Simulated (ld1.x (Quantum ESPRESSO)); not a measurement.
# Pseudopotential generation for Pt: TM, PBE

Aim: build the potential from the settings below, then test how well it stands in for the atom: other configurations, scattering, ghost states and the plane-wave cutoff that it needs.

Program: ld1.x (Quantum ESPRESSO) 7.5. Reference atom: PBE, scalar-relativistic, spherical and spin-unpolarised. All values are calculated.

**1. Settings**

The settings as typed:

```
element                 : platinum (Pt, Z = 78)
type                    : norm-conserving Troullier–Martins (Kleinman–Bylander form)
frozen core             : [Kr] 4d10
valence charge          : 32
reference configuration : 4f14 5s2 5p6 5d9 6s0 6p0 (charge +1)
partial waves           : 5s (bound): rc 1.40 bohr; 5p (bound): rc 1.00 bohr; 5d (bound): rc 1.55 bohr; 4f (bound): rc 0.60 bohr
local potential         : all-electron potential smoothed inside 0.50 bohr (lloc = -1)
core correction         : a·sin(br)/r model core inside 0.60 bohr
```

An earlier all-electron run gives the scale for the radii.

All-electron outer shells of the reference configuration (PBE, scalar-relativistic, ld1.x):

| shell | level (eV) | outermost node (bohr) | outermost maximum (bohr) |
| --- | --- | --- | --- |
| 4p | -528.12 | 0.22 | 0.41 |
| 4d | -315.02 | 0.20 | 0.42 |
| 5s | -110.05 | 0.49 | 0.87 |
| 4f | -78.27 | – | 0.38 |
| 5p | -64.30 | 0.53 | 0.98 |
| 5d | -14.30 | 0.57 | 1.26 |
| 6s | -12.88 | 1.14 | 2.30 |
| 6p | -6.66 | 1.35 | 3.10 |

**2. Generation**

File Pt.in:

```
 &input
   title='Pt', zed=78., rel=1, dft='PBE', iswitch=3,
   config='[Xe] 4f14 5d9 6s0 6p0',
   nld=4, rlderiv=1.70, eminld=-10.0, emaxld=5.0, deld=0.04
 /
 &inputp
   pseudotype=2, tm=.true., lloc=-1, rcloc=0.50,
   nlcc=.true., rcore=0.60,
   file_pseudopw='Pt.UPF', file_wfcaegen='ae.wfc', file_wfcncgen='nc.wfc', file_beta='beta', file_chi='chi'
 /
4
5S  1  0   2.00   0.00  1.40  1.40  0.0
5P  2  1   6.00   0.00  1.00  1.00  0.0
5D  3  2   9.00   0.00  1.55  1.55  0.0
4F  4  3  14.00   0.00  0.60  0.60  0.0
 &test
   configts(1)='4f14 5s2 5p6 5d9 6s0 6p0'
 /
```

On the command line:

```bash
$ ld1.x < Pt.in > Pt.out
```

What the program wrote to Pt.out (without the banner and most projector matrices):

```text
     Program LD1 v.7.5
     --------------------------- All-electron run ----------------------------

     Pt
     scalar relativistic calculation

     atomic number is 78.00
     dft =PBE   lsd =0 sic =0 latt =0  beta=0.20 tr2=1.0E-14
     Exchange-correlation= PBE
                           (   1   4   3   4   0   0   0)
     mesh =1277 r(mesh) =  98.81913 a.u. xmin = -7.00 dx = 0.01250
     1 Ry =  13.60569312 eV, c = 137.03599908

     n l     nl                  e(Ry)          e(Ha)          e(eV)
     1 0     1S 1( 2.00)     -5765.7841     -2882.8921    -78447.4895
     2 0     2S 1( 2.00)     -1013.3706      -506.6853    -13787.6097
     2 1     2P 1( 6.00)      -878.1776      -439.0888    -11948.2153
     3 0     3S 1( 2.00)      -238.4938      -119.2469     -3244.8731
     3 1     3P 1( 6.00)      -199.1315       -99.5658     -2709.3227
     4 0     4S 1( 2.00)       -51.7221       -25.8610      -703.7146
     4 1     4P 1( 6.00)       -38.8164       -19.4082      -528.1239
     3 2     3D 1(10.00)      -156.4888       -78.2444     -2129.1387
     5 0     5S 1( 2.00)        -8.0887        -4.0443      -110.0522
     5 1     5P 1( 6.00)        -4.7263        -2.3631       -64.3041
     4 2     4D 1(10.00)       -23.1535       -11.5768      -315.0197
     4 3     4F 1(14.00)        -5.7524        -2.8762       -78.2660
     5 2     5D 1( 9.00)        -1.0513        -0.5257       -14.3038
     6 0     6S 1( 0.00)        -0.9467        -0.4733       -12.8799
     6 1     6P 1( 0.00)        -0.4893        -0.2447        -6.6574

     final scf error:  1.7E-15 reached in  33 iterations

     Etot =  -36826.365005 Ry,  -18413.182502 Ha, -501048.221089 eV

     Ekin =   41082.626918 Ry,   20541.313459 Ha,  558957.614528 eV
     Encl =  -91479.479775 Ry,  -45739.739888 Ha,-1244641.728876 eV
     Eh   =   14278.471098 Ry,    7139.235549 Ha,  194268.496030 eV
     Exc  =    -707.983245 Ry,    -353.991623 Ha,   -9632.602771 eV

     normalization and overlap integrals

     s(1S/1S) =  1.000000  <r> =   0.0171  <r2> =    0.0004  r(max) =   0.0106
     s(2S/2S) =  1.000000  <r> =   0.0723  <r2> =    0.0062  r(max) =   0.0612
     s(2P/2P) =  1.000000  <r> =   0.0652  <r2> =    0.0052  r(max) =   0.0507
     s(3S/3S) =  1.000000  <r> =   0.1871  <r2> =    0.0400  r(max) =   0.1726
     s(3P/3P) =  1.000000  <r> =   0.1882  <r2> =    0.0411  r(max) =   0.1726
     s(4S/4S) =  1.000000  <r> =   0.4150  <r2> =    0.1944  r(max) =   0.3890
     s(4P/4P) =  1.000000  <r> =   0.4419  <r2> =    0.2219  r(max) =   0.4089
     s(3D/3D) =  1.000000  <r> =   0.1704  <r2> =    0.0340  r(max) =   0.1396
     s(5S/5S) =  1.000000  <r> =   0.9530  <r2> =    1.0195  r(max) =   0.8657
     s(5P/5P) =  1.000000  <r> =   1.1053  <r2> =    1.3835  r(max) =   0.9810
     s(4D/4D) =  1.000000  <r> =   0.4682  <r2> =    0.2534  r(max) =   0.4193
     s(4F/4F) =  1.000000  <r> =   0.5162  <r2> =    0.3248  r(max) =   0.3842
     s(5D/5D) =  1.000000  <r> =   1.6458  <r2> =    3.2356  r(max) =   1.2596
     s(6S/6S) =  1.000000  <r> =   2.7084  <r2> =    8.3196  r(max) =   2.2951
     s(6P/6P) =  1.000000  <r> =   3.7191  <r2> =   15.7816  r(max) =   3.0981

     ------------------------ End of All-electron run ------------------------

     --------------------- Generating NC pseudopotential ---------------------

      Generating local potential from pseudized AE potential:
      Matching radius rcloc =   0.5000

      Local pseudo, rcloc= 0.506 Estimated cut-off energy=    95.43 Ry

      Computing core charge for nlcc:

       r > 0.60 : true rho core
       r < 0.60 : rho core = a sin(br)/r    a=  81.99  b=   4.38

      Integrated core pseudo-charge :  15.00

      Wfc   5S  rcut= 1.410  Using Troullier-Martins method

      Wfc   5P  rcut= 0.993  Using Troullier-Martins method

      Wfc   5D  rcut= 1.558  Using Troullier-Martins method

      Wfc   4F  rcut= 0.602  Using Troullier-Martins method

     ------------------- End of pseudopotential generation -------------------

     [... the all-electron block is printed once more ...]


     Computing logarithmic derivative in   1.68972

       Warning: n=2, l=0 expected 1 nodes, found 3
       Setting wfc to zero for this iteration
       (This warning will only be printed once per wavefunction)

       Warning: n=3, l=1 expected 1 nodes, found 2
       Setting wfc to zero for this iteration
       (This warning will only be printed once per wavefunction)

     Computing logarithmic derivative in   1.68972
     Computing the partial wave expansion
     R is outside the sphere for l=    0 j= 0.00
     R is outside the sphere for l=    1 j= 0.00
     R is outside the sphere for l=    2 j= 0.00
     R is outside the sphere for l=    3 j= 0.00

     ---------------------- Testing the pseudopotential ----------------------

     Pt
     scalar relativistic calculation

     atomic number is 78.00   valence charge is 32.00
     dft =PBE   lsd =0 sic =0 latt =0  beta=0.20 tr2=1.0E-14
     mesh =1277 r(mesh) =  98.81913 xmin = -7.00 dx = 0.01250

     n l     nl             e AE (Ry)        e PS (Ry)    De AE-PS (Ry)
     4 3     4F   1(14.00)       -5.75245       -5.75187       -0.00057
     1 0     5S   1( 2.00)       -8.08868       -8.08869        0.00000
     2 1     5P   1( 6.00)       -4.72626       -4.72634        0.00007
     3 2     5D   1( 9.00)       -1.05131       -1.05131        0.00000
     2 0     6S   1( 0.00)       -0.94666       -0.94666        0.00000
     3 1     6P   1( 0.00)       -0.48931       -0.48931        0.00000

     eps = 7.3E-15  iter = 10

     Etot =  -36826.365005 Ry,  -18413.182502 Ha, -501048.221089 eV
     Etotps = -1114.407967 Ry,    -557.203984 Ha,  -15162.292814 eV

     Ekin =    1276.805603 Ry,     638.402801 Ha,   17371.825209 eV
     Encl =   -3075.582516 Ry,   -1537.791258 Ha,  -41845.431893 eV
     Ehrt =     941.173143 Ry,     470.586572 Ha,   12805.312964 eV
     Ecxc =    -149.449371 Ry,     -74.724686 Ha,   -2033.362282 eV
     (Ecc =     -52.973887 Ry,     -26.486944 Ha,    -720.746455 eV)
     Epseu=    -107.354826 Ry,     -53.677413 Ha,   -1460.636812 eV

     ---------------------- End of pseudopotential test ----------------------
```

It took 5 s on 1 thread of Neoverse-V1, shared host. This counts the later configuration tests of the new file too.

Partial waves on a coarse radial grid (AE all-electron, PS pseudo):

```
r (bohr)   4f AE   4f PS    5p AE   5p PS
   0.078  0.1211  0.0303   0.0452  0.0097
   0.155  0.5905  0.3368   0.3713  0.0384
   0.232  1.0708  0.9585  -0.1373  0.0869
   0.310  1.3518  1.4249  -0.5470  0.1574
   0.388  1.4268  1.5009  -0.5537  0.2508
   0.465  1.3686  1.3873  -0.2870  0.3659
   0.542  1.2433  1.2439   0.0794  0.5022
   0.620  1.0906  1.0906   0.4370  0.6558
   0.698  0.9360  0.9360   0.7256  0.8122
   0.775  0.7937  0.7937   0.9272  0.9508
   0.852  0.6667  0.6667   1.0504  1.0536
   0.930  0.5549  0.5549   1.1082  1.1083
   1.008  0.4596  0.4596   1.1141  1.1141
   1.085  0.3802  0.3802   1.0832  1.0832
   1.162  0.3138  0.3138   1.0278  1.0278
   1.240  0.2579  0.2579   0.9565  0.9565
   1.318  0.2118  0.2118   0.8773  0.8773
   1.395  0.1742  0.1742   0.7965  0.7965
   1.472  0.1433  0.1433   0.7168  0.7168
   1.550  0.1176  0.1176   0.6394  0.6394
   1.628  0.0965  0.0965   0.5670  0.5670
   1.705  0.0795  0.0795   0.5011  0.5011
   1.782  0.0654  0.0654   0.4410  0.4410
   1.860  0.0538  0.0538   0.3861  0.3861
   1.938  0.0442  0.0442   0.3371  0.3371
   2.015  0.0365  0.0365   0.2940  0.2940
```

(Continued in part 2 of 2.)
